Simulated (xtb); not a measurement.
**C3H6GeSe (SMILES C#C[CH2][GeH2][SeH]): GFN2-xTB**

Aim: the electronic atomisation energy of C3H6GeSe at GFN2-xTB, from 5 runs. 

The calculation is run with xtb 6.7.1.

6 further runs of the same task are left out: 6 set aside as unsound or not needed.

## Step 1: The molecule

C3H6GeSe: 11 atoms, total charge 0, spin state singlet. SMILES: `C#C[CH2][GeH2][SeH]`. Geometry: a GFN2-xTB relaxation, a rough one for these elements and not checked as a minimum. This is one conformer, not always the lowest.

Bond lengths: C1–C2 1.199 Å, C2–C3 1.438 Å, C3–Ge4 2.007 Å, Ge4–Se5 2.328 Å, C1–H6 1.049 Å, C3–H7 1.093 Å, C3–H8 1.091 Å, Ge4–H9 1.514 Å, Ge4–H10 1.516 Å, Se5–H11 1.439 Å. Some angles: C1–C2–C3 175.7°, C2–C3–Ge4 110.8°, C3–Ge4–Se5 109.8°, C2–C1–H6 175.9°, C2–C3–H7 109.7°, C2–C3–H8 110.1°, Ge4–C3–H7 108.8°, Ge4–C3–H8 108.8°, C3–Ge4–H9 111.1°, C3–Ge4–H10 110.7°.

## Step 2: Energy and forces at GFN2-xTB

input.inp

```
$chrg 0
$spin 0
$end
```

struc.tmol

```
$coord
     -0.570621700592      4.311088899893      0.528329629923  c
      0.719796680870      2.449765358920      0.496015313192  c
      2.106307635769      0.114460711369      0.384464780055  c
     -0.253355581529     -2.847061379361      0.175498865194  ge
     -3.357155152181     -2.067549352953     -2.844434660048  se
     -1.584100718490      6.013921110793      0.596775510157  h
      3.330510013824      0.110511183768     -1.278191853436  h
      3.281377134584     -0.091708408828      2.065017119946  h
      1.147271627522     -5.232405974693     -0.556429857396  h
     -1.471643116814     -3.354207179427      2.719278098814  h
     -3.348405720224      0.593203927781     -2.286341843662  h
$end
```

Started as:

```
$ xtb struc.tmol --json --gfn 2 -I input.inp --grad > out.txt 2> xtb.err
```

The log of the run:

```text
* xtb version 6.7.1
[...]
          :  # basis functions                  38          :
[...]
          :  # electrons                        28          :
[...]
          :  Hamiltonian                  GFN2-xTB          :
[...]
          :  net charge                          0          :
          :  unpaired electrons                  0          :
[...]
   *** convergence criteria satisfied after 13 iterations ***
[...]
         ::                     SUMMARY                     ::
         :::::::::::::::::::::::::::::::::::::::::::::::::::::
         :: total energy             -14.523298427145 Eh    ::
         :: gradient norm              0.000394468985 Eh/a0 ::
         :: HOMO-LUMO gap              4.450672138880 eV    ::
         ::.................................................::
         :: SCC energy               -14.742605029863 Eh    ::
         :: -> isotropic ES            0.001254729910 Eh    ::
         :: -> anisotropic ES         -0.000062732883 Eh    ::
         :: -> anisotropic XC          0.011577856179 Eh    ::
         :: -> dispersion             -0.007996796086 Eh    ::
         :: repulsion energy           0.219306602718 Eh    ::
         :: add. restraining           0.000000000000 Eh    ::
         :: total charge               0.000000000000 e     ::
         :::::::::::::::::::::::::::::::::::::::::::::::::::::
[...]
        14        2.0000           -0.3810721             -10.3695 (HOMO)
        15                         -0.2175129              -5.9188 (LUMO)
[...]
     #   Z          covCN         q      C6AA      α(0)
     1   6 c        1.909    -0.115    34.306     9.459
     2   6 c        1.998    -0.022    31.612     9.080
     3   6 c        3.708    -0.076    22.095     6.719
     4  32 ge       3.674     0.179   168.284    23.298
     5  34 se       1.814    -0.280   245.257    27.290
     6   1 h        0.928     0.077     2.015     2.219
     7   1 h        0.924     0.063     2.169     2.303
     8   1 h        0.924     0.058     2.219     2.329
     9   1 h        0.935    -0.022     3.472     2.913
    10   1 h        0.934    -0.020     3.421     2.892
    11   1 h        0.925     0.158     1.341     1.811
[...]
          | TOTAL ENERGY              -14.523298427145 Eh   |
          | GRADIENT NORM               0.000394468985 Eh/α |
          | HOMO-LUMO GAP               4.450672138880 eV   |
           -------------------------------------------------
[...]
```

Standard error:

```text
normal termination of xtb
```

Wall time 0.029 s (1 thread of AMD EPYC 9R45 (Zen 5), shared host).

## Step 3: The C atom: a single-point energy at GFN2-xTB

mol.xyz

```xyz
1
start
C      0.00000000     0.00000000     0.00000000
```

Run the same way, it converges to -1.79330 Eh (log not shown).

## Step 4: The Ge atom: a single-point energy at GFN2-xTB

.CHRG

```
0
```

.UHF

```
2
```

input.xyz

```xyz
1
Ge
Ge     0.000000     0.000000     0.000000
```

Run the same way, it converges to -1.80809 Eh (log not shown).

## Step 5: The H atom: the energy at GFN2-xTB

struc.tmol

```
$coord
      0.000000000000      0.000000000000      0.000000000000  h
$end
```

Run the same way, it converges to -0.39348 Eh (log not shown).

## Step 6: The Se atom: a single-point energy at GFN2-xTB

.CHRG is that of step 4.

.UHF is that of step 4.

mol.xyz

```xyz
1

Se     0.000000     0.000000     0.000000
```

Run the same way, it converges to -3.11862 Eh (log not shown).

## Step 7: What came out

Level: GFN2-xTB.

| quantity | value |
| --- | --- |
| molecule: total energy | -14.52330 Eh |
| molecule: dipole moment | 2.89 D |
| molecule: HOMO energy | -10.37 eV |
| molecule: LUMO energy | -5.92 eV |
| molecule: HOMO–LUMO gap | 4.45 eV |
| molecule: dispersion energy | -21.00 kJ/mol |
| molecule: largest force on an atom | 0.010 eV/Å |
| molecule: mean polarisability (D4 model) | 90.3 bohr³ |
| C atom: total energy | -1.79330 Eh |
| C atom: dipole moment | 0.00 D |
| C atom: HOMO energy (partly filled) | -12.88 eV |
| C atom: LUMO energy | -12.88 eV |
| C atom: mean polarisability (D4 model) | 12.3 bohr³ |
| Ge atom: total energy | -1.80809 Eh |
| Ge atom: dipole moment | 0.00 D |
| Ge atom: HOMO energy (partly filled) | -6.11 eV |
| Ge atom: LUMO energy | -6.11 eV |
| Ge atom: mean polarisability (D4 model) | 41.6 bohr³ |
| H atom: total energy | -0.39348 Eh |
| H atom: dipole moment | 0.00 D |
| H atom: HOMO energy (partly filled) | -10.71 eV |
| H atom: mean polarisability (D4 model) | 5.0 bohr³ |
| Se atom: total energy | -3.11862 Eh |
| Se atom: dipole moment | 0.00 D |
| Se atom: HOMO energy (partly filled) | -10.91 eV |
| Se atom: LUMO energy | -0.11 eV |
| electronic atomisation energy | 50.499 eV |

The method runs without spin polarisation, so open shells lack the exchange term that lowers high spin: such energies come out too high. Taking the molecule apart into free atoms costs 50.50 eV (4872 kJ/mol), before zero-point energy and without spin-orbit coupling. Tight-binding and semi-empirical models aren't fitted to free atoms, so this value can be far from the true one.
